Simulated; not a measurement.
# TiO2, Ti24HO48 defect cell: relaxing cell and atoms, single point, relaxing the atoms and nudged elastic band, part 3 of 4

Aim: for TiO2, Ti24HO48 defect cell, 5 runs in a chain (relaxing cell and atoms, single point, relaxing the atoms and nudged elastic band).

DFT PBEsol, scalar-relativistic, plane waves, PAW. Earlier steps stand in the parts before.

## (5) Relaxing the atoms

It takes the final geometry of step 3: H added.

input.yaml, as its differences from that of step 4:

```diff
@@ -78,3 +78,3 @@
     - { symbol: O, position: [0.9022192895, 0.5977807105, 0.8333333333] }
-    - { symbol: H, position: [0.2279334675, 0.0770265325, 0.0] }
+    - { symbol: H, position: [0.3125854954, 0.0400271348, 0.1666666667] }
 total_charge: 1
```

Command:

```sh
$ dft run input.yaml --threads 4 --pin off --max-ram 14336MiB --backend cpu --events-out ev --progress --plain --runs-dir out
```

Log:

```text
Warning: RAYON_NUM_THREADS=4 ignored (pool sized by the plan → 4); use --threads N
Engine: dft, x86_64-unknown-linux-gnu
Pseudopotentials: kind: paw
Pseudopotential: Ti, paw, valence charge 12, recommended cutoff 420 eV (normal), Ti.paw
Pseudopotential: O, paw, valence charge 6, recommended cutoff 420 eV (normal), O.paw
Pseudopotential: H, paw, valence charge 1, recommended cutoff 420 eV (normal), H.paw
Functional definition: PBEsol
  exchange = pbesol_x
  correlation = pbesol_c
Crystal: 73 atoms, lattice volume = 743.425 Å³
Basis set: ecut = 420 eV, 14577 PW (Γ), exchange–correlation on 128×128×120 points (8 copies of the dense FFT grid, shifted against one another)
Bands: 361, of which v1, the nominal top of the filled ones, is band 288 counted from 1 (287 counted from 0)
Symmetry: 2 space group operations
Space group: Pm (ITA 6), of the structure as read, at distance tolerance 9.1e-5 Å
k-points: 1
Non-local potential: Ti, projectors of the file, l = 0: 3, l = 1: 2, l = 2: 3, l = 3: 1
Non-local potential: O, projectors of the file, l = 0: 2, l = 1: 2, l = 2: 1
Non-local potential: H, projectors of the file, l = 0: 2, l = 1: 1
PAW form: soft (Blöchl's): semilocal exchange-correlation on the pseudo side does not see the compensation charge
PAW frozen core: Ti, regenerated for the run's functional, and the local potential with it (the file was generated under x = pbe(κ = 0.804, μ = 0.2195149727645171), c = pbe(β = 0.06672455060314922))
PAW frozen core: O, regenerated for the run's functional, and the local potential with it (the file was generated under x = pbe(κ = 0.804, μ = 0.2195149727645171), c = pbe(β = 0.06672455060314922))
PAW one-centre angular grid: Ti, 590 points (default); XC on 64 Gauss nodes
PAW one-centre angular grid: O, 110 points (default); XC on 64 Gauss nodes
PAW one-centre angular grid: H, 110 points (default); XC on 64 Gauss nodes
Initial density: superposition of atomic densities (neutral atoms scaled as one to the charged cell's electrons: chi_scale 0, normalization atom), corrected by the library's trained network
Initial wavefunctions: pseudopotential atomic-orbital guess
Functional: x = pbesol(κ = 0.804, μ = 0.12345679012345678), c = pbesol(β = 0.046)
SCF iter   1: F=—  HF=-86419.961945 eV  |F-HF|=—  |Δ(HF+E_count)|=         —  Δρ=1.64e-2  dr2=1.73e0  ethr=1.77e-3  ⟨swp⟩=4.0  Hψ=1307  notcnv=0  defer=22
preconditioner: auto → Resta (q_TF=auto, 2.615 Å⁻¹)  ε∞=9.1  [insulator: Δε(μ)=1.553 eV  Ē_g=9.394 eV  σ=0.020 eV  W_gap=1.00  n_scr=234 (ndim 8)  ℏωp=26.7 eV  f_vac=0.017  D(μ)=0.00/eV (n_scr^D=0)  ε∞_Penn≈9.1]
SCF iter   2: F=—  HF=-86419.686200 eV  |F-HF|=—  |Δ(HF+E_count)|=   2.76e-1  Δρ=7.65e-3  dr2=3.83e-1  ethr=3.01e-4  ⟨swp⟩=2.0  Hψ=566  notcnv=0  defer=69
SCF iter   3: F=—  HF=-86419.622590 eV  |F-HF|=—  |Δ(HF+E_count)|=   6.36e-2  Δρ=2.26e-3  dr2=2.74e-2  ethr=6.65e-5  ⟨swp⟩=2.0  Hψ=439  notcnv=0  defer=69
SCF iter   4: F=—  HF=-86419.620263 eV  |F-HF|=—  |Δ(HF+E_count)|=   2.33e-3  Δρ=5.47e-4  dr2=1.80e-3  ethr=4.76e-6  ⟨swp⟩=3.0  Hψ=871  notcnv=0  defer=69
SCF iter   5: F=—  HF=-86419.620006 eV  |F-HF|=—  |Δ(HF+E_count)|=   2.57e-4  Δρ=3.89e-4  dr2=1.21e-3  ethr=3.12e-7  ⟨swp⟩=2.0  Hψ=653  notcnv=0  defer=69
SCF iter   6: F=—  HF=-86419.619829 eV  |F-HF|=—  |Δ(HF+E_count)|=   1.77e-4  Δρ=8.24e-5  dr2=4.88e-5  ethr=2.10e-7  ⟨swp⟩=2.0  Hψ=581  notcnv=0  defer=69
SCF iter   7: F=—  HF=-86419.619839 eV  |F-HF|=—  |Δ(HF+E_count)|=   9.60e-6  Δρ=4.09e-5  dr2=1.39e-5  ethr=1.74e-9  ⟨swp⟩=11.0  Hψ=1587  notcnv=0
SCF iter   8: F=-86419.619839 eV  HF=-86419.619841 eV  |F-HF|=1.57e-6  |Δ(HF+E_count)|=   1.99e-6  Δρ=1.73e-5  dr2=2.47e-6  ethr=1.74e-9  ⟨swp⟩=5.0  Hψ=1140  notcnv=0
SCF 1 converged in 8 iterations: F = -86419.619839 eV  dr2 = 2.47e-6
relax step   1: F+E_penalty+E_count = -86419.61983928 eV  Δ(F+E_penalty+E_count) = +0.000e0 eV  max|allowed force component| = 3.885e0 eV/Å  Δτ_max = 0.0000 Å  (8 SCF iters, dr2 threshold 1.00e-5 eV, accepted)
[... from here on, the SCF cycles and remarks between the steps are left out, and one step in 2 is shown ...]
relax step   2: F+E_penalty+E_count = -86420.60281426 eV  Δ(F+E_penalty+E_count) = -9.830e-1 eV  max|allowed force component| = 1.520e0 eV/Å  Δτ_max = 0.1768 Å  (7 SCF iters, dr2 threshold 1.00e-4 eV, accepted)
relax step   4: F+E_penalty+E_count = -86420.73385163 eV  Δ(F+E_penalty+E_count) = +8.648e-2 eV  max|allowed force component| = 9.210e-1 eV/Å  Δτ_max = 0.1520 Å  (7 SCF iters, dr2 threshold 1.73e-5 eV, rejected (line search))
relax step   6: F+E_penalty+E_count = -86421.00091198 eV  Δ(F+E_penalty+E_count) = -7.506e-2 eV  max|allowed force component| = 1.743e-1 eV/Å  Δτ_max = 0.1000 Å  (8 SCF iters, dr2 threshold 2.72e-6 eV, accepted)
relax step   8: F+E_penalty+E_count = -86421.03227598 eV  Δ(F+E_penalty+E_count) = -4.901e-3 eV  max|allowed force component| = 1.887e-1 eV/Å  Δτ_max = 0.0250 Å  (5 SCF iters, dr2 threshold 4.53e-5 eV, accepted)
relax step  10: F+E_penalty+E_count = -86421.05258315 eV  Δ(F+E_penalty+E_count) = -1.301e-2 eV  max|allowed force component| = 3.030e-1 eV/Å  Δτ_max = 0.0526 Å  (6 SCF iters, dr2 threshold 8.98e-5 eV, accepted)
relax step  12: F+E_penalty+E_count = -86421.07061345 eV  Δ(F+E_penalty+E_count) = -8.395e-3 eV  max|allowed force component| = 1.727e-1 eV/Å  Δτ_max = 0.0284 Å  (6 SCF iters, dr2 threshold 5.61e-6 eV, accepted)
relax step  14: F+E_penalty+E_count = -86421.07689064 eV  Δ(F+E_penalty+E_count) = -3.340e-3 eV  max|allowed force component| = 8.507e-2 eV/Å  Δτ_max = 0.0292 Å  (6 SCF iters, dr2 threshold 5.08e-6 eV, accepted)
relax step  16: F+E_penalty+E_count = -86421.07924493 eV  Δ(F+E_penalty+E_count) = -9.870e-4 eV  max|allowed force component| = 4.511e-2 eV/Å  Δτ_max = 0.0081 Å  (5 SCF iters, dr2 threshold 4.12e-6 eV, accepted)
relax step  18: F+E_penalty+E_count = -86421.08018614 eV  Δ(F+E_penalty+E_count) = -8.057e-4 eV  max|allowed force component| = 4.292e-2 eV/Å  Δτ_max = 0.0077 Å  (6 SCF iters, dr2 threshold 1.12e-6 eV, accepted)
relax step  20: F+E_penalty+E_count = -86421.08168024 eV  Δ(F+E_penalty+E_count) = -7.614e-4 eV  max|allowed force component| = 3.596e-2 eV/Å  Δτ_max = 0.0219 Å  (8 SCF iters, accepted)
relax step  22: F+E_penalty+E_count = -86421.08270942 eV  Δ(F+E_penalty+E_count) = -6.171e-4 eV  max|allowed force component| = 1.715e-2 eV/Å  Δτ_max = 0.0247 Å  (7 SCF iters, dr2 threshold 1.44e-6 eV, accepted)
relax step  23: F+E_penalty+E_count = -86421.08270949 eV  Δ(F+E_penalty+E_count) = -7.385e-8 eV  max|allowed force component| = 1.716e-2 eV/Å  Δτ_max = 0.0000 Å  (3 SCF iters, accepted)
SCF converged after 3 iterations
Free energy (F): -86421.082709 eV
Harris-Foulkes:  -86421.082709 eV  (|F-HF|=1.04e-8)
Internal energy: -86421.082709 eV  (E = F + TS)
E sigma→0 (E₀):  -86421.082709 eV
Fermi energy:    10.108002 eV
--- Per-component energies (eV) ---
  E_band       = -4656.728283
  E_kinetic    = 14944.768828
  E_local      = -36902.253349  (includes V_loc(G=0)·N_el)
  E_nonlocal   = 2404.382553
  E_hartree    = 14019.814496
  E_xc         = -5846.970803
  E_vxc        = -7442.962945  (∫ρ·V_xc dr)
  E_paw        = -31786.950142  (= ΣΔE_a)
  E_vpaw       = -5700.408551  (= ΣTr[D̂ρ^β])
  E_aug_tail   = 0.117937  (compensation charges beyond the density's cutoff)
  E_ewald      = -43259.031273
  E_core_change = 5.039043  (= ΣΔE_core)
  E_smearing   = -0.000000  (= −TS)
  E_closure    = -0.000000  (closes the sum)
  E_deformation_potential = 19.078276  (in the stress; not in F)
  Σ components = -86421.082709   (vs F -86421.082709, Δ=0.00e0)
--- Forces (eV/Å), atoms counted from 1 ---
  atom   1  Ti    -0.00652612    -0.00029130    -0.00333456
  atom   2  Ti    -0.00652612    -0.00029130     0.00333456
  atom   3  Ti    -0.00258255     0.00324471     0.00000000
  atom   4  Ti    -0.00192352    -0.00211788    -0.01121083
  atom   5  Ti    -0.00192352    -0.00211788     0.01121083
  atom   6  Ti     0.00041310     0.00147201     0.00000000
  atom   7  Ti    -0.00685444    -0.00356808     0.00030102
  atom   8  Ti    -0.00685444    -0.00356808    -0.00030102
  atom   9  Ti     0.00063995     0.00133705     0.00000000
  atom  10  Ti     0.00604606     0.00615378    -0.00445832
  atom  11  Ti     0.00604606     0.00615378     0.00445832
  atom  12  Ti     0.00712131    -0.00122096     0.00000000
  atom  13  Ti    -0.00769026     0.00554014     0.00000000
  atom  14  Ti     0.00412345     0.00865423     0.00232808
  atom  15  Ti     0.00412345     0.00865423    -0.00232808
  atom  16  Ti     0.00193053    -0.00173289     0.00000000
  atom  17  Ti    -0.00261296    -0.00842839     0.00658279
  atom  18  Ti    -0.00261296    -0.00842839    -0.00658279
  atom  19  Ti    -0.00408229    -0.00488348     0.00000000
  atom  20  Ti    -0.00197494     0.00437678     0.00097900
  atom  21  Ti    -0.00197494     0.00437678    -0.00097900
  atom  22  Ti    -0.01024171     0.00626162     0.00000000
  atom  23  Ti    -0.00078518    -0.00203277    -0.00354940
  atom  24  Ti    -0.00078518    -0.00203277     0.00354940
  atom  25  O     -0.00350183     0.00369498     0.00144744
  atom  26  O     -0.00350183     0.00369498    -0.00144744
  atom  27  O      0.01187473    -0.00303550     0.00000000
  atom  28  O     -0.00176478     0.00470668    -0.00356042
  atom  29  O     -0.00176478     0.00470668     0.00356042
  atom  30  O     -0.00127283    -0.00183995     0.00000000
  atom  31  O     -0.00309132    -0.00420429    -0.00302609
  atom  32  O     -0.00309132    -0.00420429     0.00302609
  atom  33  O      0.00557382     0.00402764     0.00000000
  atom  34  O     -0.00472994     0.00194476    -0.00139184
  atom  35  O     -0.00472994     0.00194476     0.00139184
  atom  36  O     -0.00219251     0.00335475     0.00000000
  atom  37  O      0.00137053    -0.00091029     0.00000000
  atom  38  O      0.00125134     0.00190463    -0.00964641
  atom  39  O      0.00125134     0.00190463     0.00964641
  atom  40  O      0.00905241    -0.00481857     0.00000000
  atom  41  O      0.00112559    -0.00051036    -0.00498030
  atom  42  O      0.00112559    -0.00051036     0.00498030
  atom  43  O     -0.00162774    -0.00021778     0.00000000
  atom  44  O     -0.00104688    -0.00212414     0.00179376
  atom  45  O     -0.00104688    -0.00212414    -0.00179376
  atom  46  O      0.01233568    -0.01058718     0.00000000
  atom  47  O      0.00190525     0.00115828    -0.00239138
  atom  48  O      0.00190525     0.00115828     0.00239138
  atom  49  O     -0.00292063    -0.00328626    -0.00096725
  atom  50  O     -0.00292063    -0.00328626     0.00096725
  atom  51  O      0.00020838    -0.01086527     0.00000000
  atom  52  O      0.00493299    -0.00236792     0.00677620
  atom  53  O      0.00493299    -0.00236792    -0.00677620
  atom  54  O      0.00110293    -0.00318455     0.00000000
  atom  55  O     -0.00001156    -0.00416402     0.00220561
  atom  56  O     -0.00001156    -0.00416402    -0.00220561
  atom  57  O      0.00467881     0.00544168     0.00000000
  atom  58  O      0.01009979     0.00579154     0.00128952
  atom  59  O      0.01009979     0.00579154    -0.00128952
  atom  60  O     -0.01012044    -0.00858098     0.00000000
  atom  61  O      0.01321805     0.01716085     0.00000000
  atom  62  O     -0.00236103     0.00338035    -0.00381477
  atom  63  O     -0.00236103     0.00338035     0.00381477
  atom  64  O     -0.00696247     0.00022983     0.00000000
  atom  65  O     -0.00074031    -0.00042484     0.00033022
  atom  66  O     -0.00074031    -0.00042484    -0.00033022
  atom  67  O     -0.00199877    -0.00544582     0.00000000
  atom  68  O      0.00204676    -0.00924740    -0.00294336
  atom  69  O      0.00204676    -0.00924740     0.00294336
  atom  70  O     -0.00405822     0.01063033     0.00000000
  atom  71  O      0.00154179    -0.00062257    -0.00277450
  atom  72  O      0.00154179    -0.00062257     0.00277450
  atom  73  H     -0.00120274     0.00184222     0.00000000
  max |Σ_I F_I| component: 5.71e-5 eV/Å
--- Band table (eV) ---
[... 1 line left out ...]
--- Relaxed structure (23 steps of the walk, 22 accepted, 0 SCFs on fresh bases) ---
  F+E_penalty+E_count = -86421.08270949 eV   max|allowed force component| = 1.716e-2 eV/Å
  atoms:
    - { symbol: Ti, position: [-0.0007913939097586756, -0.009430791981948806, -4.891345278678317e-6] }
    - { symbol: Ti, position: [-0.0007913939097586756, -0.009430791981948806, 0.33333822467861196] }
    - { symbol: Ti, position: [-0.004328569752987023, -0.012643857035242272, 0.6666666666666666] }
    - { symbol: Ti, position: [-0.00035853010495298876, 0.5130377627709467, -0.003341182171076861] }
    - { symbol: Ti, position: [-0.00035853010495298876, 0.5130377627709467, 0.33667451550441035] }
    - { symbol: Ti, position: [0.01641669196521061, 0.5060939267108365, 0.6666666666666666] }
    - { symbol: Ti, position: [0.5167597269802304, 0.001271636496321139, -0.007024253787065392] }
    - { symbol: Ti, position: [0.5167597269802304, 0.001271636496321139, 0.3403575871203988] }
    - { symbol: Ti, position: [0.49881038942846595, 0.016335785162880766, 0.6666666666666666] }
    - { symbol: Ti, position: [0.5041285344873019, 0.48968872449318024, -0.0019009837852594403] }
    - { symbol: Ti, position: [0.5041285344873019, 0.48968872449318024, 0.3352343171185927] }
    - { symbol: Ti, position: [0.4885574067350902, 0.48661732423639187, 0.6666666666666666] }
    - { symbol: Ti, position: [0.24071442832689793, 0.2711684280591301, 0.16666666666666666] }
    - { symbol: Ti, position: [0.23995786584298404, 0.24165899943279562, 0.496953175057106] }
    - { symbol: Ti, position: [0.23995786584298404, 0.24165899943279562, 0.8363801582762272] }
    - { symbol: Ti, position: [0.26077350883383077, 0.7379450170040577, 0.16666666666666666] }
    - { symbol: Ti, position: [0.26419815367812155, 0.7525767735062983, 0.49844046927361485] }
    - { symbol: Ti, position: [0.26419815367812155, 0.7525767735062983, 0.8348928640597185] }
    - { symbol: Ti, position: [0.7632576607652735, 0.24928229856295944, 0.16666666666666666] }
    - { symbol: Ti, position: [0.762358410753982, 0.25010516962258383, 0.5015244314700433] }
    - { symbol: Ti, position: [0.762358410753982, 0.25010516962258383, 0.8318089018632899] }
    - { symbol: Ti, position: [0.7482694570924415, 0.7501058204389824, 0.16666666666666666] }
    - { symbol: Ti, position: [0.7444154571336392, 0.7421634652151456, 0.5015053564585632] }
    - { symbol: Ti, position: [0.7444154571336392, 0.7421634652151456, 0.8318279768747701] }
    - { symbol: O, position: [0.14976808823793558, 0.1564919833591438, 0.00229266448823135] }
    - { symbol: O, position: [0.14976808823793558, 0.1564919833591438, 0.3310406688451021] }
    - { symbol: O, position: [0.15057366556495513, 0.15285318725115862, 0.6666666666666666] }
    - { symbol: O, position: [0.1495417766212979, 0.6547755584218711, -0.0008346528495527255] }
    - { symbol: O, position: [0.1495417766212979, 0.6547755584218711, 0.334167986182886] }
    - { symbol: O, position: [0.15228632342020088, 0.6546123689750581, 0.6666666666666666] }
    - { symbol: O, position: [0.64819516499932, 0.1547520667324618, 0.0023923549852776747] }
    - { symbol: O, position: [0.64819516499932, 0.1547520667324618, 0.33094097834805575] }
    - { symbol: O, position: [0.6507829615918982, 0.1545225612724308, 0.6666666666666666] }
    - { symbol: O, position: [0.6511440625076718, 0.6541713191778901, 0.0005966964202618848] }
    - { symbol: O, position: [0.6511440625076718, 0.6541713191778901, 0.3327366369130715] }
    - { symbol: O, position: [0.6513069828117775, 0.6536190419480524, 0.6666666666666666] }
    - { symbol: O, position: [0.09372768149834235, 0.4077140284886782, 0.16666666666666666] }
    - { symbol: O, position: [0.09646224680158452, 0.4039462266247542, 0.4981034023751124] }
    - { symbol: O, position: [0.09646224680158452, 0.4039462266247542, 0.835229930958221] }
    - { symbol: O, position: [0.10313413383490323, 0.9094781200512028, 0.16666666666666666] }
    - { symbol: O, position: [0.0981534875638771, 0.9047539667046824, 0.5000282196448067] }
    - { symbol: O, position: [0.0981534875638771, 0.9047539667046824, 0.8333051136885266] }
    - { symbol: O, position: [0.5991445176025135, 0.4045662465367544, 0.16666666666666666] }
    - { symbol: O, position: [0.5974296798094293, 0.4036346462690175, 0.5009207852500919] }
    - { symbol: O, position: [0.5974296798094293, 0.4036346462690175, 0.8324125480832415] }
    - { symbol: O, position: [0.5975376059474969, 0.9046945629976457, 0.16666666666666666] }
    - { symbol: O, position: [0.5969674211847962, 0.903156670522098, 0.502531873630961] }
    - { symbol: O, position: [0.5969674211847962, 0.903156670522098, 0.8308014597023724] }
    - { symbol: O, position: [0.34848631234132615, 0.34716287034055004, -0.00040949058200046305] }
    - { symbol: O, position: [0.34848631234132615, 0.34716287034055004, 0.33374282391533383] }
    - { symbol: O, position: [0.3458402479332393, 0.3468221457867128, 0.6666666666666666] }
    - { symbol: O, position: [0.34817048220543095, 0.8468369459439565, 0.002182348031478405] }
    - { symbol: O, position: [0.34817048220543095, 0.8468369459439565, 0.3311509853018549] }
    - { symbol: O, position: [0.34778954970555337, 0.8497170574552092, 0.6666666666666666] }
    - { symbol: O, position: [0.846687772143065, 0.3492664869926378, -0.0003088644186399292] }
    - { symbol: O, position: [0.846687772143065, 0.3492664869926378, 0.3336421977519733] }
    - { symbol: O, position: [0.8471925283819325, 0.3481040750624177, 0.6666666666666666] }
    - { symbol: O, position: [0.847960822716391, 0.8482703198252828, 9.808630624934234e-5] }
    - { symbol: O, position: [0.847960822716391, 0.8482703198252828, 0.333235247027084] }
    - { symbol: O, position: [0.8463356379104136, 0.8478640677976761, 0.6666666666666666] }
    - { symbol: O, position: [0.3832915919785071, 0.08674111040419091, 0.16666666666666666] }
    - { symbol: O, position: [0.4004246909051587, 0.09716626143479305, 0.49785814636626624] }
    - { symbol: O, position: [0.4004246909051587, 0.09716626143479305, 0.8354751869670671] }
    - { symbol: O, position: [0.40166534070793014, 0.5956319490690469, 0.16666666666666666] }
    - { symbol: O, position: [0.40220948598280504, 0.5987114897446338, 0.49916547230657166] }
    - { symbol: O, position: [0.40220948598280504, 0.5987114897446338, 0.8341678610267617] }
    - { symbol: O, position: [0.9009838555866082, 0.09844568574375338, 0.16666666666666666] }
    - { symbol: O, position: [0.9017598104662123, 0.09915403103012832, 0.4996248719545185] }
    - { symbol: O, position: [0.9017598104662123, 0.09915403103012832, 0.8337084613788148] }
    - { symbol: O, position: [0.89898834956253, 0.5993055614027417, 0.16666666666666666] }
    - { symbol: O, position: [0.9003689341573888, 0.5983292665382215, 0.5020475986138594] }
    - { symbol: O, position: [0.9003689341573888, 0.5983292665382215, 0.8312857347194739] }
    - { symbol: H, position: [0.30073662095650133, 0.017126922982383913, 0.16666666666666666] }
```

It took 2.3 min on 4 threads of Intel Xeon Platinum 8259CL at 2.50GHz (Skylake/Cascade Lake), shared host; peak memory 1.2 GiB.

Relaxation path:

| step | E - E(step 1) (eV/cell) | largest force component (eV/Å) |
| --- | --- | --- |
| 1 | 0.0000 | 3.8855 |
| 2 | -0.9830 | 1.5200 |
| 3 | -1.2005 | 0.4473 |
| 4 | -1.1140 | 0.9210 |
| 5 | -1.3060 | 0.1773 |
| 6 | -1.3811 | 0.1743 |
| 7 | -1.4075 | 0.2166 |
| 8 | -1.4124 | 0.1887 |
| 9 | -1.4197 | 0.3441 |
| 10 | -1.4327 | 0.3030 |
| 11 | -1.4424 | 0.1506 |
| 12 | -1.4508 | 0.1727 |
| 13 | -1.4537 | 0.1109 |
| 14 | -1.4571 | 0.0851 |
| 15 | -1.4584 | 0.0837 |
| 16 | -1.4594 | 0.0451 |
| 17 | -1.4595 | 0.0622 |
| 18 | -1.4603 | 0.0429 |
| 19 | -1.4611 | 0.0227 |
| 20 | -1.4618 | 0.0360 |
| 21 | -1.4623 | 0.0379 |
| 22 | -1.4629 | 0.0172 |
| 23 | -1.4629 | 0.0172 |

Step 1 is the start. Step 4 was tried and not accepted.

(Part 3 of 4 ends here.)
